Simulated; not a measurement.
# KScS2: a trial structure relaxed, part 2 of 4

Aim: relax KScS2 from this start, ScGa2Ni type (Cmcm, No. 63), and see where it ends.

DFT PBE, scalar-relativistic, plane waves, PAW. Earlier steps stand in the parts before.

### Step 3. Rough relaxation on the coarse mesh

The input, input.yaml:

```yaml
crystal:
  lattice:
    - [2.2829525463, -5.4017247267, 0.0]
    - [2.2829525463, 5.4017247267, 0.0]
    - [0.0, 0.0, 7.3142700603]
  atoms:
    - { symbol: K, position: [0.085, 0.915, 0.75] }
    - { symbol: K, position: [0.915, 0.085, 0.25] }
    - { symbol: Sc, position: [0.796, 0.204, 0.75] }
    - { symbol: Sc, position: [0.204, 0.796, 0.25] }
    - { symbol: S, position: [0.636, 0.364, 0.45] }
    - { symbol: S, position: [0.364, 0.636, 0.95] }
    - { symbol: S, position: [0.364, 0.636, 0.55] }
    - { symbol: S, position: [0.636, 0.364, 0.05] }
basis:
  ecutwfc: 420
kpoints:
  mp_grid: { grid: [4, 4, 4] }
hamiltonian:
  xc: pbe
scf:
  occupations: { method: gaussian, width: 0.1 }
  lower_state_search: "off"
output:
  forces: true
  stress: true
  eigenvalues: true
relax:
  adjacent_minimum: "off"
  f_tol: 0.04
  max_steps: 70
  cell: { stress_tol: 0.4 }
```

Command:

```bash
$ dft run input.yaml --threads 1 --pin off --max-ram 2560MiB --backend cpu --events-out ev --progress --plain --runs-dir out
```

The program printed:

```text
Warning: RAYON_NUM_THREADS=1 ignored (pool sized by the plan → 1); use --threads N
Engine: dft, aarch64-unknown-linux-gnu
Pseudopotentials: kind: paw
Pseudopotential: K, paw, valence charge 9, recommended cutoff 420 eV (normal), K.paw
Pseudopotential: Sc, paw, valence charge 11, recommended cutoff 420 eV (normal), Sc.paw
Pseudopotential: S, paw, valence charge 6, recommended cutoff 420 eV (normal), S.paw
Functional definition: PBE
  parameter kappa = 0.804
  parameter beta = 0.06672455060314922
  exchange = pbe_x(kappa = kappa, mu = beta*pi^2/3)
  correlation = pbe_c(beta = beta)
Crystal: 8 atoms, lattice volume = 180.397 Å³
Basis set: ecut = 420 eV, 3541 PW (Γ), exchange–correlation on 80×80×100 points (8 copies of the dense FFT grid, shifted against one another)
Bands: 40, of which v1, the nominal top of the filled ones, is band 32 counted from 1 (31 counted from 0)
Symmetry: 8 space group operations
Space group: Cmcm (ITA 63), of the structure as read, at distance tolerance 5.7e-5 Å
k-points: 21 of 64
Non-local potential: K, projectors of the file, l = 0: 3, l = 1: 2, l = 2: 2
Non-local potential: Sc, projectors of the file, l = 0: 3, l = 1: 2, l = 2: 3, l = 3: 1
Non-local potential: S, projectors of the file, l = 0: 2, l = 1: 2, l = 2: 2
PAW form: soft (Blöchl's): semilocal exchange-correlation on the pseudo side does not see the compensation charge
PAW one-centre angular grid: K, 110 points (default); XC on 64 Gauss nodes
PAW one-centre angular grid: Sc, 590 points (default); XC on 64 Gauss nodes
PAW one-centre angular grid: S, 110 points (default); XC on 64 Gauss nodes
Initial density: superposition of atomic densities (neutral atoms: chi_scale 0, normalization atom), corrected by the library's trained network
Initial wavefunctions: pseudopotential atomic-orbital guess
Functional: x = pbe(κ = 0.804, μ = 0.2195149727645171), c = pbe(β = 0.06672455060314922)
SCF iter   1: F=—  HF=-10963.997092 eV  |F-HF|=—  |Δ(HF+E_count)|=         —  Δρ=2.81e-3  dr2=1.35e-2  ethr=1.77e-3  ⟨swp⟩=6.2  Hψ=3414  notcnv=0
preconditioner: auto → Resta (q_TF=auto, 2.296 Å⁻¹)  ε∞=5.2  [insulator: Δε(μ)=0.556 eV  Ē_g=8.932 eV  σ=0.100 eV  W_gap=1.00  n_scr=38 (ndim 8)  ℏωp=18.3 eV  f_vac=0.005  D(μ)=0.00/eV (n_scr^D=0)  ε∞_Penn≈5.2]
SCF iter   2: F=—  HF=-10963.995560 eV  |F-HF|=—  |Δ(HF+E_count)|=   1.53e-3  Δρ=1.47e-3  dr2=4.07e-3  ethr=2.10e-5  ⟨swp⟩=2.1  Hψ=1266  notcnv=0
SCF iter   3: F=—  HF=-10963.996293 eV  |F-HF|=—  |Δ(HF+E_count)|=   7.33e-4  Δρ=2.49e-4  dr2=1.59e-4  ethr=6.36e-6  ⟨swp⟩=2.0  Hψ=1076  notcnv=0
SCF iter   4: F=—  HF=-10963.996402 eV  |F-HF|=—  |Δ(HF+E_count)|=   1.10e-4  Δρ=6.99e-5  dr2=1.30e-5  ethr=2.48e-7  ⟨swp⟩=2.3  Hψ=1327  notcnv=0
SCF iter   5: F=—  HF=-10963.996221 eV  |F-HF|=—  |Δ(HF+E_count)|=   1.82e-4  Δρ=1.79e-5  dr2=7.47e-7  ethr=2.03e-8  ⟨swp⟩=2.0  Hψ=1251  notcnv=0
SCF iter   6: F=-10963.996221 eV  HF=-10963.996221 eV  |F-HF|=2.43e-8  |Δ(HF+E_count)|=   9.30e-7  Δρ=3.84e-6  dr2=3.42e-8  ethr=1.56e-10  ⟨swp⟩=8.3  Hψ=3513  notcnv=0
SCF 1 converged in 6 iterations: F = -10963.996221 eV  dr2 = 3.42e-8
relax step   1: F+E_penalty+E_count = -10963.99622146 eV  Δ(F+E_penalty+E_count) = +0.000e0 eV  max|allowed force component| = 1.251e0 eV/Å  Δτ_max = 0.0000 Å  P = -2.720 GPa  Ω = 180.397 Å³  (6 SCF iters, dr2 threshold 1.00e-7 eV, accepted)
Crystal: 8 atoms, lattice volume = 176.069 Å³
Basis set: ecut = 420 eV, 3441 PW (Γ), exchange–correlation on 80×80×100 points (8 copies of the dense FFT grid, shifted against one another)
Initial density: handed on by an earlier stage of this run
Initial wavefunctions: those handed on with the density
iter 1 solved again at ethr=2.10e-4 eV; its pass at ethr=3.10e-3 eV (dr2=1.34e-1 eV) is discarded
SCF iter   1: F=—  HF=-10965.704988 eV  |F-HF|=—  |Δ(HF+E_count)|=         —  Δρ=7.22e-3  dr2=1.35e-1  ethr=2.10e-4  ⟨swp⟩=1.0  Hψ=4799  notcnv=0
preconditioner: auto → Resta (q_TF=auto, 2.305 Å⁻¹)  ε∞=5.0  [insulator: Δε(μ)=1.183 eV  Ē_g=9.329 eV  σ=0.100 eV  W_gap=1.00  n_scr=32 (ndim 8)  ℏωp=18.6 eV  f_vac=0.004  D(μ)=0.00/eV (n_scr^D=0)  ε∞_Penn≈5.0]
SCF iter   2: F=—  HF=-10965.680199 eV  |F-HF|=—  |Δ(HF+E_count)|=   2.48e-2  Δρ=3.71e-3  dr2=2.99e-2  ethr=2.10e-4  ⟨swp⟩=2.6  Hψ=1293  notcnv=0
SCF iter   3: F=—  HF=-10965.676349 eV  |F-HF|=—  |Δ(HF+E_count)|=   3.85e-3  Δρ=7.68e-4  dr2=1.15e-3  ethr=4.67e-5  ⟨swp⟩=2.0  Hψ=1092  notcnv=0
SCF iter   4: F=—  HF=-10965.676576 eV  |F-HF|=—  |Δ(HF+E_count)|=   2.27e-4  Δρ=1.42e-4  dr2=3.46e-5  ethr=1.80e-6  ⟨swp⟩=2.0  Hψ=1256  notcnv=0
SCF iter   5: F=—  HF=-10965.676730 eV  |F-HF|=—  |Δ(HF+E_count)|=   1.54e-4  Δρ=4.37e-5  dr2=3.34e-6  ethr=5.41e-8  ⟨swp⟩=2.0  Hψ=1309  notcnv=0
SCF iter   6: F=-10965.676733 eV  HF=-10965.676733 eV  |F-HF|=1.86e-7  |Δ(HF+E_count)|=   2.27e-6  Δρ=8.86e-6  dr2=2.06e-7  ethr=1.25e-9  ⟨swp⟩=6.5  Hψ=3467  notcnv=0
the search or the solves at the SCF's close seem to have found levels that the self-consistency loop had missed (the run counts 1). By its estimate they hold under 1e-12 electrons; where the run keeps them, the occupations were computed again with them
SCF 2 converged in 6 iterations: F = -10965.676733 eV  dr2 = 2.06e-7
relax step   2: F+E_penalty+E_count = -10965.67673283 eV  Δ(F+E_penalty+E_count) = -1.681e0 eV  max|allowed force component| = 5.762e-1 eV/Å  Δτ_max = 0.1507 Å  P = +0.443 GPa  Ω = 176.069 Å³  energy of the carried Pulay correction = +2.479e-4 eV  (6 SCF iters, dr2 threshold 8.00e-7 eV, accepted)
Crystal: 8 atoms, lattice volume = 174.756 Å³
Basis set: ecut = 420 eV, 3427 PW (Γ), exchange–correlation on 80×80×100 points (8 copies of the dense FFT grid, shifted against one another)
iter 1 solved again at ethr=2.07e-4 eV; its pass at ethr=3.10e-3 eV (dr2=1.33e-1 eV) is discarded
SCF iter   1: F=—  HF=-10966.533099 eV  |F-HF|=—  |Δ(HF+E_count)|=         —  Δρ=5.75e-3  dr2=1.33e-1  ethr=2.07e-4  ⟨swp⟩=1.0  Hψ=4718  notcnv=0
preconditioner: auto → Resta (q_TF=auto, 2.308 Å⁻¹)  ε∞=4.8  [insulator: Δε(μ)=1.407 eV  Ē_g=9.567 eV  σ=0.100 eV  W_gap=1.00  n_scr=32 (ndim 8)  ℏωp=18.6 eV  f_vac=0.004  D(μ)=0.00/eV (n_scr^D=0)  ε∞_Penn≈4.8]
SCF iter   2: F=—  HF=-10966.506500 eV  |F-HF|=—  |Δ(HF+E_count)|=   2.66e-2  Δρ=2.74e-3  dr2=2.80e-2  ethr=2.07e-4  ⟨swp⟩=2.6  Hψ=1299  notcnv=0
SCF iter   3: F=—  HF=-10966.501216 eV  |F-HF|=—  |Δ(HF+E_count)|=   5.28e-3  Δρ=7.06e-4  dr2=1.25e-3  ethr=4.38e-5  ⟨swp⟩=2.0  Hψ=1302  notcnv=0
SCF iter   4: F=—  HF=-10966.501321 eV  |F-HF|=—  |Δ(HF+E_count)|=   1.05e-4  Δρ=1.27e-4  dr2=2.75e-5  ethr=1.95e-6  ⟨swp⟩=2.0  Hψ=1280  notcnv=0
SCF iter   5: F=—  HF=-10966.501414 eV  |F-HF|=—  |Δ(HF+E_count)|=   9.29e-5  Δρ=2.77e-5  dr2=1.24e-6  ethr=4.30e-8  ⟨swp⟩=2.0  Hψ=1302  notcnv=0
SCF iter   6: F=-10966.501416 eV  HF=-10966.501415 eV  |F-HF|=7.61e-8  |Δ(HF+E_count)|=   1.48e-6  Δρ=6.13e-6  dr2=6.66e-8  ethr=1.25e-9  ⟨swp⟩=6.6  Hψ=3219  notcnv=0
SCF 3 converged in 6 iterations: F = -10966.501416 eV  dr2 = 6.66e-8
relax step   3: F+E_penalty+E_count = -10966.50141557 eV  Δ(F+E_penalty+E_count) = -8.247e-1 eV  max|allowed force component| = 6.373e-1 eV/Å  Δτ_max = 0.0923 Å  P = +2.047 GPa  Ω = 174.756 Å³  energy of the carried Pulay correction = +3.242e-4 eV  (6 SCF iters, dr2 threshold 8.00e-7 eV, accepted)
[... from here on, the SCF cycles and remarks between the steps are left out ...]
relax step   4: F+E_penalty+E_count = -10967.18895408 eV  Δ(F+E_penalty+E_count) = -6.875e-1 eV  max|allowed force component| = 5.296e-1 eV/Å  Δτ_max = 0.1200 Å  P = +1.224 GPa  Ω = 177.274 Å³  energy of the carried Pulay correction = +1.782e-4 eV  (6 SCF iters, dr2 threshold 8.00e-7 eV, accepted)
relax step   5: F+E_penalty+E_count = -10967.89221635 eV  Δ(F+E_penalty+E_count) = -7.033e-1 eV  max|allowed force component| = 3.318e-1 eV/Å  Δτ_max = 0.1850 Å  P = +1.494 GPa  Ω = 175.716 Å³  energy of the carried Pulay correction = +2.683e-4 eV  (6 SCF iters, dr2 threshold 8.00e-7 eV, accepted)
relax step   6: F+E_penalty+E_count = -10968.27989990 eV  Δ(F+E_penalty+E_count) = -3.877e-1 eV  max|allowed force component| = 1.323e-1 eV/Å  Δτ_max = 0.1172 Å  P = +0.975 GPa  Ω = 176.502 Å³  energy of the carried Pulay correction = +2.228e-4 eV  (6 SCF iters, dr2 threshold 8.00e-7 eV, accepted)
relax step   7: F+E_penalty+E_count = -10968.45474118 eV  Δ(F+E_penalty+E_count) = -1.748e-1 eV  max|allowed force component| = 3.604e-2 eV/Å  Δτ_max = 0.0588 Å  P = +0.414 GPa  Ω = 178.253 Å³  energy of the carried Pulay correction = +1.221e-4 eV  (6 SCF iters, dr2 threshold 8.00e-7 eV, accepted)
relax step   8: F+E_penalty+E_count = -10968.46667452 eV  Δ(F+E_penalty+E_count) = -1.193e-2 eV  max|allowed force component| = 8.449e-2 eV/Å  Δτ_max = 0.0196 Å  P = -0.093 GPa  Ω = 179.764 Å³  energy of the carried Pulay correction = +3.591e-5 eV  (6 SCF iters, dr2 threshold 8.00e-7 eV, accepted)
relax step   9: F+E_penalty+E_count = -10968.47313620 eV  Δ(F+E_penalty+E_count) = -6.462e-3 eV  max|allowed force component| = 7.812e-3 eV/Å  Δτ_max = 0.0083 Å  P = +0.007 GPa  Ω = 179.556 Å³  energy of the carried Pulay correction = +4.773e-5 eV  (6 SCF iters, dr2 threshold 8.00e-7 eV, accepted)
relax step  10: F+E_penalty+E_count = -10968.58087359 eV  Δ(F+E_penalty+E_count) = -1.077e-1 eV  max|allowed force component| = 8.428e-3 eV/Å  Δτ_max = 0.0000 Å  P = +0.741 GPa  Ω = 179.556 Å³  stress off target by 2.09e0 GPa  SCF on the basis re-selected at this cell (its energy is not comparable with the rows above)  (6 SCF iters)
relax step  11: F+E_penalty+E_count = -10968.61215368 eV  Δ(F+E_penalty+E_count) = -3.128e-2 eV  max|allowed force component| = 4.342e-2 eV/Å  Δτ_max = 0.0144 Å  P = +0.049 GPa  Ω = 182.966 Å³  energy of the carried Pulay correction = -2.067e-4 eV  (6 SCF iters, dr2 threshold 8.00e-7 eV, accepted)
relax step  12: F+E_penalty+E_count = -10968.61406173 eV  Δ(F+E_penalty+E_count) = -1.908e-3 eV  max|allowed force component| = 1.467e-2 eV/Å  Δτ_max = 0.0215 Å  P = +0.038 GPa  Ω = 183.695 Å³  energy of the carried Pulay correction = -2.506e-4 eV  (6 SCF iters, dr2 threshold 1.18e-7 eV, accepted)
Basis set: ecut = 420 eV, 3577 PW (Γ), exchange–correlation on 108×108×96 points (8 copies of the dense FFT grid, shifted against one another)
iter 1 solved again at ethr=2.18e-8 eV; its pass at ethr=3.10e-3 eV (dr2=1.40e-5 eV) is discarded
SCF iter   1: F=—  HF=-10968.614309 eV  |F-HF|=—  |Δ(HF+E_count)|=         —  Δρ=2.84e-5  dr2=1.88e-7  ethr=2.18e-8  ⟨swp⟩=3.6  Hψ=6057  notcnv=0
preconditioner: auto → Resta (q_TF=auto, 2.289 Å⁻¹)  ε∞=4.4  [insulator: Δε(μ)=1.728 eV  Ē_g=9.818 eV  σ=0.100 eV  W_gap=1.00  n_scr=36 (ndim 8)  ℏωp=18.2 eV  f_vac=0.003  D(μ)=0.00/eV (n_scr^D=0)  ε∞_Penn≈4.4]
SCF iter   2: F=—  HF=-10968.614314 eV  |F-HF|=—  |Δ(HF+E_count)|=   5.10e-6  Δρ=1.45e-5  dr2=4.94e-8  ethr=2.94e-10  ⟨swp⟩=2.0  Hψ=1503  notcnv=0
iter 3 did not close the SCF: its close was put off for the readings that it lacked (scf_convergence_deferred on its scf_iter line)
SCF iter   3: F=-10968.614314 eV  HF=-10968.614314 eV  |F-HF|=1.85e-9  |Δ(HF+E_count)|=   5.69e-7  Δρ=1.09e-6  dr2=1.18e-9  ethr=7.72e-11  ⟨swp⟩=2.0  Hψ=1486  notcnv=0
iter 4 did not close the SCF: its close was put off for the readings that it lacked (scf_convergence_deferred on its scf_iter line)
SCF iter   4: F=-10968.614314 eV  HF=-10968.614314 eV  |F-HF|=2.82e-10  |Δ(HF+E_count)|=   1.92e-9  Δρ=2.66e-7  dr2=1.82e-10  ethr=1.84e-12  ⟨swp⟩=2.0  Hψ=1092  notcnv=0
iter 5 did not close the SCF: its close was put off for the readings that it lacked (scf_convergence_deferred on its scf_iter line)
SCF iter   5: F=-10968.614314 eV  HF=-10968.614314 eV  |F-HF|=3.09e-11  |Δ(HF+E_count)|=  3.00e-10  Δρ=8.51e-8  dr2=2.47e-11  ethr=1.00e-12  ⟨swp⟩=2.0  Hψ=949  notcnv=0
SCF iter   6: F=-10968.614314 eV  HF=-10968.614314 eV  |F-HF|=1.82e-12  |Δ(HF+E_count)|=  3.27e-11  Δρ=1.72e-8  dr2=1.02e-12  ethr=1.00e-12  ⟨swp⟩=2.6  Hψ=1984  notcnv=0
SCF 13 converged in 6 iterations: F = -10968.614314 eV  dr2 = 1.02e-12
relax step  13: F+E_penalty+E_count = -10968.61431435 eV  Δ(F+E_penalty+E_count) = -2.526e-4 eV  max|allowed force component| = 1.466e-2 eV/Å  Δτ_max = 0.0000 Å  P = +0.038 GPa  Ω = 183.695 Å³  stress off target by 9.72e-2 GPa  SCF on the basis re-selected at this cell (its energy is not comparable with the rows above)  (6 SCF iters)
basis re-selected at this cell: Δ(F+E_penalty+E_count) = -2.526e-4 eV, ΔP = -0.001 GPa vs the last step (what re-selecting the basis moved, of the pressure what is left beyond the Pulay correction that the steps carried, after the strain that the cell walked since its last selection, with what the two solves' SCF thresholds leave and, on support functions, any second-order correction that the steps lacked; it is no measure of the basis error at this ecutwfc). The dense FFT grid was sized anew with the basis: this SCF ran on 54×54×48 points, the steps before it on 50×50×48, so part of this shift can come from that change (see relax.cell in the input reference). This SCF's stress stands 9.72e-2 GPa from its target on what of the cell is left free (relax.cell.stress_tol is 4.00e-1 GPa) and its largest allowed force component is 1.47e-2 eV/Å (relax.f_tol is 4.00e-2 eV/Å): within both
SCF converged after 6 iterations
Free energy (F): -10968.614314 eV
Harris-Foulkes:  -10968.614314 eV  (|F-HF|=1.82e-12)
Internal energy: -10968.614314 eV  (E = F + TS)
E sigma→0 (E₀):  -10968.614314 eV
Fermi energy:    7.144679 eV
--- Per-component energies (eV) ---
  E_band       = -540.208485
  E_kinetic    = 1462.922955
  E_local      = -3500.274231  (includes V_loc(G=0)·N_el)
  E_nonlocal   = 299.281552
  E_hartree    = 1225.170764
  E_xc         = -873.374567
  E_vxc        = -945.636564  (∫ρ·V_xc dr)
  E_paw        = -5874.080883  (= ΣΔE_a)
  E_vpaw       = -306.843730  (= ΣTr[D̂ρ^β])
  E_aug_tail   = 0.000019  (compensation charges beyond the density's cutoff)
  E_ewald      = -3708.259924
  E_smearing   = -0.000000  (= −TS)
  E_closure    = -0.000000  (closes the sum)
  Σ components = -10968.614314   (vs F -10968.614314, Δ=0.00e0)
--- Forces (eV/Å), atoms counted from 1 ---
  atom   1  K      0.00000000     0.00380038     0.00000000
  atom   2  K     -0.00000000    -0.00380038    -0.00000000
  atom   3  Sc    -0.00000000    -0.01308938    -0.00000000
  atom   4  Sc     0.00000000     0.01308938     0.00000000
  atom   5  S     -0.00000000     0.01465906    -0.01305797
  atom   6  S      0.00000000    -0.01465906    -0.01305797
  atom   7  S      0.00000000    -0.01465906     0.01305797
  atom   8  S     -0.00000000     0.01465906     0.01305797
  max |Σ_I F_I| component: 2.08e-17 eV/Å
--- Stress (GPa, compression-positive) ---
       -0.024869       0.000000      -0.000000
        0.000000       0.040303       0.000000
       -0.000000       0.000000       0.097245
  P = ⅓ Tr σ = 0.0376 GPa (0.376 kbar)
--- Band table (eV; the first three rows and the last of 21) ---
  k-point 0: bands = ["-42.7859", "-42.7823", "-23.4809", "-23.4269", "-21.4395", "-21.4299", "-21.3954", "-21.3846", "-21.3665", "-21.3048", "-7.3599", "-7.1190", "-6.9629", "-6.8347", "-6.7998", "-6.7761", "-5.8509", "-4.8974", "-4.7835", "-4.5078", "2.2410", "2.7286", "3.1743", "3.8608", "4.7455", "4.8998", "5.2259", "5.3197", "5.7188", "5.8181", "5.9174", "6.2843", "8.3330", "8.6850", "8.7369", "8.9276", "9.5850", "9.8728", "9.8907", "9.9886"]
  k-point 1: bands = ["-42.7854", "-42.7828", "-23.4730", "-23.4349", "-21.4385", "-21.4316", "-21.3938", "-21.3862", "-21.3571", "-21.3136", "-7.3016", "-7.0795", "-7.0044", "-6.8779", "-6.8262", "-6.7848", "-5.7155", "-5.0628", "-4.7403", "-4.5558", "2.6281", "2.8743", "3.3933", "3.6553", "4.8067", "5.0112", "5.1477", "5.3941", "5.3967", "5.4288", "5.6138", "5.8062", "8.6349", "8.7692", "8.9400", "9.1752", "9.6017", "9.8385", "9.9361", "10.0240"]
  k-point 2: bands = ["-42.7841", "-42.7841", "-23.4540", "-23.4540", "-21.4353", "-21.4353", "-21.3900", "-21.3900", "-21.3351", "-21.3351", "-7.1516", "-7.1516", "-6.9884", "-6.9884", "-6.8055", "-6.8055", "-5.4011", "-5.4011", "-4.6555", "-4.6555", "3.2163", "3.2163", "3.5050", "3.5050", "4.6578", "4.6578", "4.9683", "4.9683", "5.3560", "5.3560", "5.5842", "5.5842", "8.7683", "8.7683", "9.3484", "9.3484", "9.7247", "9.7247", "9.8964", "9.8964"]
  k-point 20: bands = ["-42.7841", "-42.7841", "-23.4541", "-23.4541", "-21.4351", "-21.4351", "-21.3900", "-21.3900", "-21.3351", "-21.3351", "-7.1644", "-7.1644", "-6.9894", "-6.9894", "-6.8055", "-6.8055", "-5.3343", "-5.3343", "-4.7175", "-4.7175", "3.4920", "3.4920", "3.5460", "3.5460", "4.6339", "4.6339", "4.9103", "4.9103", "4.9706", "4.9706", "5.5752", "5.5752", "8.5958", "8.5958", "9.3209", "9.3209", "9.7407", "9.7407", "10.0025", "10.0025"]
--- Relaxed structure (11 steps of the walk, 11 accepted, 2 SCFs on fresh bases) ---
  F+E_penalty+E_count = -10968.61431435 eV   max|allowed force component| = 1.466e-2 eV/Å   (the final SCF, on the basis selected at the relaxed cell)
  cell:  # Å, volume = 183.6951 Å³
    - [1.8521392574359683, -7.295089640029046, -8.392632464067889e-17]
    - [1.8521392574359683, 7.295089640029046, 8.392632464067889e-17]
    - [-2.430744543086806e-33, 1.136414450288644e-16, 6.797718901340607]
  atoms:
    - { symbol: K, position: [0.02661162014223823, 0.9733883798577618, 0.75] }
    - { symbol: K, position: [0.9733883798577618, 0.02661162014223822, 0.25000000000000006] }
    - { symbol: Sc, position: [0.7781143482748032, 0.2218856517251968, 0.75] }
    - { symbol: Sc, position: [0.2218856517251968, 0.7781143482748032, 0.25000000000000006] }
    - { symbol: S, position: [0.6508131916614793, 0.34918680833852067, 0.4826813056810035] }
    - { symbol: S, position: [0.34918680833852067, 0.6508131916614793, 0.9826813056810036] }
    - { symbol: S, position: [0.34918680833852067, 0.6508131916614793, 0.5173186943189968] }
    - { symbol: S, position: [0.6508131916614793, 0.34918680833852067, 0.017318694318996596] }
```

Wall time 2.1 min (1 thread of Arm Neoverse V1, shared host); peak memory 0.53 GiB.

Relaxation path:

| step | energy from step 1 (eV/cell) | largest force component (eV/Å) | pressure (GPa) | volume (Å³) |
| --- | --- | --- | --- | --- |
| 1 | 0.0000 | 1.2510 | -2.72 | 180.40 |
| 2 | -1.6805 | 0.5762 | 0.44 | 176.07 |
| 3 | -2.5052 | 0.6373 | 2.05 | 174.76 |
| 4 | -3.1927 | 0.5296 | 1.22 | 177.27 |
| 5 | -3.8960 | 0.3318 | 1.49 | 175.72 |
| 6 | -4.2837 | 0.1323 | 0.97 | 176.50 |
| 7 | -4.4585 | 0.0360 | 0.41 | 178.25 |
| 8 | -4.4705 | 0.0845 | -0.09 | 179.76 |
| 9 | -4.4769 | 0.0078 | 0.01 | 179.56 |
| 10 | -4.5847 | 0.0084 | 0.74 | 179.56 |
| 11 | -4.6159 | 0.0434 | 0.05 | 182.97 |
| 12 | -4.6178 | 0.0147 | 0.04 | 183.70 |
| 13 | -4.6181 | 0.0147 | 0.04 | 183.70 |

Step 1 is the start. Steps 10, 13 each repeat the geometry before them on a plane-wave basis chosen anew, so the energy can jump there without any move.

Lengths and angles in the start's conventional setting:

|  | before | after | change |
| --- | --- | --- | --- |
| a (Å) | 4.566 | 3.704 | -18.9 % |
| b (Å) | 10.803 | 14.590 | +35.1 % |
| c (Å) | 7.314 | 6.798 | -7.1 % |
| volume (Å³/atom) | 22.55 | 22.96 | +1.8 % |
| shortest distance (Å) | 2.793 | 2.598 | -7.0 % |
| space group (0.01 Å) | Cmcm | Cmcm | same |

Forces and stress were held to the start's 8 operations: a distortion of lower symmetry was not tested.

(Continued in part 3 of 4.)
